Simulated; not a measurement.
What does this script print? It uses the DFT code, driven from Python.

`run_md.py`:
```python
# -*- coding: utf-8 -*-
"""Molecular dynamics of one C2H4ClSb molecule."""

import dft as az
import numpy as np

geometry_ang = [
    ("C", (1.1051, 0.8725, 0.2961)),
    ("C", (-0.1504, 0.4812, -0.0898)),
    ("Cl", (-1.1041, 1.3658, -1.3091)),
    ("Sb", (-0.8956, -1.2818, 0.7767)),
    ("H", (1.4814, 1.8097, -0.1693)),
    ("H", (1.6278, 0.3899, 1.0281)),
    ("H", (0.1891, -2.3007, -0.1081)),
    ("H", (-2.1612, -1.3938, -0.4805)),
]
molecule = az.Crystal.molecule()
for symbol, xyz in geometry_ang:
    molecule = molecule.atom(symbol, xyz)

calc = molecule.calculation()
calc = calc.basis(gaussian="def2-SVP")
calc = calc.functional("blyp", dispersion="d3bj").md("nvt_nose_hoover", timestep=0.5, steps=20, temperature=800, initial_velocities="maxwell_boltzmann", seed=72, thermostat_time=20)
frames = []
calc.session().plan().execute(on_event=lambda e: frames.append(e["data"]) if e["event"] == "md_step" else None)
print("t (fs)   E_pot (eV)      E_kin (eV)   T (K)   d(0-1) (A)")
for f in frames[::2]:
    xyz = np.array(f["positions_ang"])
    print(f"{f['time_fs']:6.2f} {f['lagrangian_ev']:14.5f} {f['e_kin_ev']:10.5f} {f['temperature_k']:8.1f} {np.linalg.norm(xyz[0] - xyz[1]):9.4f}")
kept = np.array([f["conserved_ev"] for f in frames])
print(f"conserved energy moves by at most {1000 * np.ptp(kept):.3f} meV")
symbols = [site.symbol for site in molecule.cartesian_sites]
with open("last_frame.xyz", "w") as handle:
    handle.write(f"{len(symbols)}\nt = {frames[-1]['time_fs']} fs\n")
    handle.writelines("{:2s} {:10.5f} {:10.5f} {:10.5f}\n".format(s, *xyz) for s, xyz in zip(symbols, frames[-1]["positions_ang"]))
```

```console
$ python run_md.py
t (fs)   E_pot (eV)      E_kin (eV)   T (K)   d(0-1) (A)
  0.00   -21189.93379    0.62045    800.0    1.3705
  1.00   -21189.95432    0.63875    823.6    1.3677
  2.00   -21189.84769    0.53338    687.7    1.3624
  3.00   -21189.66875    0.35690    460.2    1.3560
  4.00   -21189.53977    0.22977    296.3    1.3496
  5.00   -21189.52758    0.21870    282.0    1.3439
  6.00   -21189.62543    0.31800    410.0    1.3393
  7.00   -21189.77259    0.46812    603.6    1.3359
  8.00   -21189.86870    0.56938    734.2    1.3335
  9.00   -21189.82605    0.53546    690.4    1.3315
 10.00   -21189.71851    0.43864    565.6    1.3294
conserved energy moves by at most 4.680 meV
```

`last_frame.xyz`, as written:
```text
8
t = 10.0 fs
C     1.08954    0.90265    0.30412
C    -0.12679    0.49653   -0.04651
Cl   -1.10542    1.38665   -1.34236
Sb   -0.89748   -1.29399    0.78156
H     1.59214    1.75087   -0.17101
H     1.72437    0.40554    0.89875
H     0.29185   -2.24541   -0.23730
H    -2.29402   -1.20872   -0.24862
```

What to keep in mind:
- Total energies depend on the basis set; only differences at equal settings carry meaning.
- The trajectory is only some femtoseconds long, so its temperature is not equilibrated; where the script doesn't relax first, it starts from a rough generated geometry.
- def2 sets replace the cores of elements past krypton by effective core potentials.
- The temperature counts the internal degrees of freedom alone.
- Hardware and time: 44 s on 1 thread of Intel(R) Xeon(R) Platinum 8488C (Sapphire Rapids) (shared host), peak memory 0.2 GiB.

(A comment or docstring line of the script was reworded after the run, the code is as it ran; lines on the test bed's own set-up are left out of the output.)
